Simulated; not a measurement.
# CH6OSiSn: the cost of one run

Program: an electronic-structure code, driven from Python. Level of theory: CAM-B3LYP/def2-SVP. These are calculated values, not measurements.

## Step 1: The system

Bond lengths: O1–Sn2 1.928 Å, Sn2–C3 2.124 Å, Sn2–Si4 2.586 Å, C3–Si4 1.803 Å, O1–H5 0.973 Å, Sn2–H6 1.768 Å, C3–H7 1.167 Å, C3–H8 1.075 Å, Si4–H9 1.505 Å, Si4–H10 1.443 Å. Angles (14 of 19 angles, heavy atoms first): O1–Sn2–C3 106.3°, O1–Sn2–Si4 114.1°, C3–Sn2–Si4 43.7°, Sn2–C3–Si4 81.9°, Sn2–Si4–C3 54.4°, O1–Sn2–H6 117.7°, C3–Sn2–H6 105.6°, Si4–Sn2–H6 125.9°, Sn2–O1–H5 109.4°, Sn2–C3–H7 113.4°, Sn2–C3–H8 117.2°, Si4–C3–H7 108.9°, Si4–C3–H8 117.4°, Sn2–Si4–H9 109.5°.

No structure file is read: the coordinates are typed or built in the script.

## Step 2: The script

opt_ch6osisn.py

```python
# -*- coding: utf-8 -*-
"""Geometry optimisation of CH6OSiSn."""

import dft
import numpy as np
import pandas as pd


def main():
    geometry_ang = [
        ("O", (-2.1343, 1.1717, -0.5286)),
        ("Sn", (-0.4804, 1.1175, 0.4608)),
        ("C", (0.8373, -0.1264, -0.6468)),
        ("Si", (0.5174, -1.2535, 0.7239)),
        ("H", (-2.4302, 0.2637, -0.7128)),
        ("H", (0.3882, 2.6402, 0.6931)),
        ("H", (1.9508, 0.2192, -0.5995)),
        ("H", (0.5169, -0.4343, -1.6258)),
        ("H", (-0.5426, -2.2797, 0.4287)),
        ("H", (1.46, -1.3696, 1.8101)),
    ]
    geometry = dft.Crystal.molecule()
    for symbol, xyz in geometry_ang:
        geometry = geometry.atom(symbol, xyz)

    setup = geometry.calculation().basis(gaussian="def2-SVP").functional("cam_b3lyp")
    symbols = [site.symbol for site in geometry.cartesian_sites]
    start = np.array([site.position_ang for site in geometry.cartesian_sites], dtype=float)
    def progress(event):
        if event["event"] == "relax_step":
            row = event["data"]
            print(f"step {row['step']:3d}  E = {row['lagrangian_ev']:.6f} eV  largest force component {row['allowed_force_max_ev_ang']:.4f} eV/A")


    summary = setup.relax(force_tolerance=0.01).session().plan().execute(on_event=progress).report
    end = np.array(summary["positions_ang"])

    print("reference energy %16.6f eV" % summary["reference_energy_ev"])
    print("total energy     %16.6f eV" % summary["free_energy_ev"])
    print("occupied orbitals outside the frozen core (up, down):", summary["n_occupied"], " frozen:", summary["n_frozen"], " virtual:", summary["n_virtual"])

    print("final positions (A) and the move of each atom")
    for symbol, xyz, old in zip(symbols, end, start):
        print(f"{symbol:2s} {xyz[0]:10.5f} {xyz[1]:10.5f} {xyz[2]:10.5f}   {np.linalg.norm(xyz - old):7.4f}")

    charges = summary["charge_distribution"]
    table = pd.DataFrame({"atom": symbols, "mulliken": charges["mulliken_charges_e"], "lowdin": charges["lowdin_charges_e"]})
    print(table.round(3).to_string())
    print("dipole (e A):", np.round(charges["dipole_moment_e_ang"], 4) + 0.0)
    with open("ch6osisn_opt.xyz", "w") as handle:
        handle.write(f"{len(symbols)}\nrelaxed CH6OSiSn\n")
        handle.writelines(f"{s:2s} {x:11.6f} {y:11.6f} {z:11.6f}\n" for s, (x, y, z) in zip(symbols, end))


if __name__ == "__main__":
    main()
```

## Step 3: What the engine is handed

The engine receives this input:

```yaml
crystal:
  periodic: [false, false, false]
  atoms:
    - { symbol: O, position_ang: [-2.1343, 1.1717, -0.5286] }
    - { symbol: Sn, position_ang: [-0.4804, 1.1175, 0.4608] }
    - { symbol: C, position_ang: [0.8373, -0.1264, -0.6468] }
    - { symbol: Si, position_ang: [0.5174, -1.2535, 0.7239] }
    - { symbol: H, position_ang: [-2.4302, 0.2637, -0.7128] }
    - { symbol: H, position_ang: [0.3882, 2.6402, 0.6931] }
    - { symbol: H, position_ang: [1.9508, 0.2192, -0.5995] }
    - { symbol: H, position_ang: [0.5169, -0.4343, -1.6258] }
    - { symbol: H, position_ang: [-0.5426, -2.2797, 0.4287] }
    - { symbol: H, position_ang: [1.46, -1.3696, 1.8101] }
basis:
  gaussian:
    orbitals: def2-SVP
hamiltonian:
  xc: cam_b3lyp
relax:
  f_tol: 0.01
```

## Step 4: The run

Run with:

```bash
$ python opt_ch6osisn.py
```

**Question.** How long does this script take on 1 thread of Arm Neoverse V1, shared host, and how much memory does it need?

About 2.4 min, with a peak of 0.39 GiB.
